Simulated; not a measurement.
# MoPdRuRh: the cost of one run

Computed with an electronic-structure code (DFT PBE, scalar-relativistic, plane waves, PAW, unless a step's input says otherwise).

### Step 1. The system as given

It takes space group P3m1 (No. 156, trigonal). The conventional cell has a = 2.779 Å, b = 2.779 Å, c = 8.917 Å, α = 90.00°, β = 90.00°, γ = 120.00°. Mo (site symmetry 3m) has 3 Ru at 2.67 Å and 3 Rh at 2.69 Å and 6 Mo at 2.78 Å as nearest neighbours. Around Ru (site symmetry 3m) lie 3 Mo at 2.67 Å and 6 Ru at 2.78 Å and 3 Pd at 2.79 Å. Pd (site symmetry 3m) is surrounded by 6 Pd at 2.78 Å and 3 Ru at 2.79 Å and 3 Rh at 2.83 Å. Rh (site symmetry 3m) has 3 Mo at 2.69 Å and 6 Rh at 2.78 Å and 3 Pd at 2.83 Å as nearest neighbours.

Coordinates:

```
Mo Ru Pd Rh
1.0
     2.77935    0.00000    0.00000
    -1.38968    2.40699    0.00000
     0.00000    0.00000    8.91732
Mo Ru Pd Rh
1 1 1 1
Direct
  0.00000 0.00000 0.62303
  0.33333 0.66667 0.38390
  0.00000 0.00000 0.12743
  0.33333 0.66667 0.86564
```

The structure comes from the Materials Project (structure only).

### Step 2. The base run

Contents of input.yaml:

```yaml
crystal:
  lattice:
    - [2.7793502546, 0.0, 0.0]
    - [-1.3896751273, 2.4069879265, 0.0]
    - [0.0, 0.0, 8.917319]
  atoms:
    - { symbol: Mo, position: [0.0, 0.0, 0.623029] }
    - { symbol: Ru, position: [0.33333333, 0.66666667, 0.383897] }
    - { symbol: Pd, position: [0.0, 0.0, 0.127433] }
    - { symbol: Rh, position: [0.33333333, 0.66666667, 0.865641] }
basis:
  ecutwfc: 420
  fft_grid_basis: typed
kpoints:
  mp_grid: { grid: [15, 15, 4] }
hamiltonian:
  xc: pbe
  pseudopotentials: { kind: paw }
scf:
  occupations: { method: gaussian, width: 0.05 }
output:
  forces: true
  stress: true
  eigenvalues: true
  bader: true
  write_density: true
  volumetric_format: npy
  elf: true
```

Run with:

```console
$ dft run input.yaml --threads 1 --pin off --max-ram 2560MiB --backend cpu --events-out ev --progress --plain --runs-dir out
```

What time and memory should one allow on 1 thread of Arm Neoverse N1, shared host?

About 66 s, with a peak of 0.45 GiB.
